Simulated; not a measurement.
**PbO2 with a defect (Sb on an O site): a single-point run**

Wanted: field gradients for PbO2 with a defect (Sb on an O site).

Method: DFT, PBE, plane-wave PAW, default files, scalar-relativistic.

## (1) The starting structure

The structure is monoclinic, space group Cm (No. 8). Conventional cell: a = 16.370 Å, b = 6.538 Å, c = 10.596 Å, α = 90.00°, β = 130.34°, γ = 90.00°. Pb (site symmetry m) has 1 Sb at 1.98 Å and 8 O at 2.09 to 2.40 Å as nearest neighbours. Pb (site symmetry m) has 9 O at 1.98 to 2.40 Å as nearest neighbours. Pb (site symmetry 1) has 9 O at 1.98 to 2.40 Å as nearest neighbours. Pb (site symmetry m) is surrounded by 8 O at 1.98 to 2.40 Å and 1 Sb at 2.10 Å. Only part of the 36 independent sites is listed.

The input asks for a charge of -1 e on the cell.

Structure file:

```xyz
48
Lattice="-5.2980 3.2690 6.2390 5.2980 -3.2690 6.2390 5.2980 3.2690 -6.2390" Properties=species:S:1:pos:R:3 pbc="T T T"
Pb    1.3563    0.8173    5.5589
Pb    1.3563    0.8173   -0.6801
Pb    6.6543    0.8172   -0.6801
Pb    1.3563    4.0863   -0.6801
Pb    3.9417    2.4518    0.6801
Pb    3.9417    2.4518    6.9191
Pb   -1.3563    2.4518    6.9191
Pb    3.9417   -0.8173    6.9191
Pb    4.0053    0.8173    3.7996
Pb   -1.2927    4.0863    3.7996
Pb   -1.2927    0.8173   10.0386
Pb   -1.2927    0.8173    3.7996
Pb    1.2927    2.4518    2.4394
Pb    6.5907   -0.8173    2.4394
Pb    6.5907    2.4518   -3.7996
Pb    6.5907    2.4518    2.4394
Sb    1.9126    0.8172    3.6623
O     1.9126    0.8172    9.9013
O     1.9126    4.0862    3.6623
O     7.2106    0.8172    3.6623
O     3.3854    2.4518    2.5767
O     3.3854    2.4518   -3.6623
O     3.3854   -0.8173    2.5767
O    -1.9126    2.4518    2.5767
O     4.5616    0.8173    5.6962
O     4.5616    0.8173   -0.5428
O     4.5616   -2.4518    5.6962
O    -0.7364    0.8173    5.6962
O     0.7364    2.4518    0.5428
O     0.7364    2.4518    6.7818
O     0.7364    5.7207    0.5428
O     6.0344    2.4518    0.5428
O     0.2066    2.4518    4.2300
O     5.5046   -0.8173    4.2300
O     5.5046    2.4518   -2.0090
O     5.5046    2.4517    4.2300
O     5.0914    0.8173    2.0090
O    -0.2066    4.0863    2.0090
O    -0.2066    0.8173    8.2480
O    -0.2066    0.8172    2.0090
O     2.8556    2.4518    5.1285
O     2.8556    2.4518   -1.1105
O     2.8556   -0.8173    5.1285
O    -2.4424    2.4518    5.1285
O     2.4424    0.8172    1.1105
O     2.4424    0.8172    7.3495
O     2.4424    4.0862    1.1105
O     7.7404    0.8173    1.1105
```

## (2) The run

Input file input.yaml:

```yaml
crystal:
  lattice:
    - [-5.298, 3.269, 6.239]
    - [5.298, -3.269, 6.239]
    - [5.298, 3.269, -6.239]
  atoms:
    - { symbol: Pb, position: [0.5705, 0.5735, 0.253] }
    - { symbol: Pb, position: [0.0705, 0.0735, 0.253] }
    - { symbol: Pb, position: [0.0705, 0.5735, 0.753] }
    - { symbol: Pb, position: [0.5705, 0.0735, 0.753] }
    - { symbol: Pb, position: [0.4295, 0.4265, 0.747] }
    - { symbol: Pb, position: [0.9295, 0.9265, 0.747] }
    - { symbol: Pb, position: [0.9295, 0.4265, 0.247] }
    - { symbol: Pb, position: [0.4295, 0.9265, 0.247] }
    - { symbol: Pb, position: [0.4295, 0.6825, 0.503] }
    - { symbol: Pb, position: [0.9295, 0.1825, 0.503] }
    - { symbol: Pb, position: [0.9295, 0.6825, 0.003] }
    - { symbol: Pb, position: [0.4295, 0.1825, 0.003] }
    - { symbol: Pb, position: [0.5705, 0.3175, 0.497] }
    - { symbol: Pb, position: [0.0705, 0.8175, 0.497] }
    - { symbol: Pb, position: [0.0705, 0.3175, 0.997] }
    - { symbol: Pb, position: [0.5705, 0.8175, 0.997] }
    - { symbol: Sb, position: [0.4185, 0.474, 0.3055] }
    - { symbol: O, position: [0.9185, 0.974, 0.3055] }
    - { symbol: O, position: [0.9185, 0.474, 0.8055] }
    - { symbol: O, position: [0.4185, 0.974, 0.8055] }
    - { symbol: O, position: [0.5815, 0.526, 0.6945] }
    - { symbol: O, position: [0.0815, 0.026, 0.6945] }
    - { symbol: O, position: [0.0815, 0.526, 0.1945] }
    - { symbol: O, position: [0.5815, 0.026, 0.1945] }
    - { symbol: O, position: [0.5815, 0.887, 0.5555] }
    - { symbol: O, position: [0.0815, 0.387, 0.5555] }
    - { symbol: O, position: [0.0815, 0.887, 0.0555] }
    - { symbol: O, position: [0.5815, 0.387, 0.0555] }
    - { symbol: O, position: [0.4185, 0.113, 0.4445] }
    - { symbol: O, position: [0.9185, 0.613, 0.4445] }
    - { symbol: O, position: [0.9185, 0.113, 0.9445] }
    - { symbol: O, position: [0.4185, 0.613, 0.9445] }
    - { symbol: O, position: [0.714, 0.3585, 0.3945] }
    - { symbol: O, position: [0.214, 0.8585, 0.3945] }
    - { symbol: O, position: [0.214, 0.3585, 0.8945] }
    - { symbol: O, position: [0.714, 0.8585, 0.8945] }
    - { symbol: O, position: [0.286, 0.6415, 0.6055] }
    - { symbol: O, position: [0.786, 0.1415, 0.6055] }
    - { symbol: O, position: [0.786, 0.6415, 0.1055] }
    - { symbol: O, position: [0.286, 0.1415, 0.1055] }
    - { symbol: O, position: [0.786, 0.6805, 0.6445] }
    - { symbol: O, position: [0.286, 0.1805, 0.6445] }
    - { symbol: O, position: [0.286, 0.6805, 0.1445] }
    - { symbol: O, position: [0.786, 0.1805, 0.1445] }
    - { symbol: O, position: [0.214, 0.3195, 0.3555] }
    - { symbol: O, position: [0.714, 0.8195, 0.3555] }
    - { symbol: O, position: [0.714, 0.3195, 0.8555] }
    - { symbol: O, position: [0.214, 0.8195, 0.8555] }
total_charge: -1
kpoints:
  mp_grid: { grid: [3, 3, 3] }
scf:
  occupations: { method: fixed }
  max_iter: 80
hamiltonian:
  xc: pbe
  pseudopotentials: { kind: paw }
output:
  forces: true
  stress: true
  populations: true
  efg:
    quadrupole_moments_barn: { Sb: -0.543, O: -0.02558 }
    contact_densities: true
```

Started as:

```console
dft run input.yaml --threads 4 --pin off --max-ram 8192MiB --backend cpu --events-out ev --progress --plain --runs-dir out
```

What happens when this is run?

This run ends as converged, with warnings (band overlap at count, gradients without spin orbit, metallic iterate). It gives a pressure of 118 GPa and a largest force of 29.2 eV/Å, which is large; a structure far from rest gives such values too, whatever the setting.

Look at the input: scf.occupations.method is fixed; scf.occupations.width is missing. What could go wrong: fixed occupations where they can't hold. It still converged here, which does not make the setting sound.

Run again and compare: set scf.occupations.method to fermi_dirac and scf.occupations.width to 0.01.

Timing: of two timed runs behind this (inputs of 48 atoms), the shorter took 26 s of wall time and the longer 30 s, on 4 threads of AMD EPYC 9R45 (Zen 5). The hosts were shared, so the times are rough. The program was a development build.
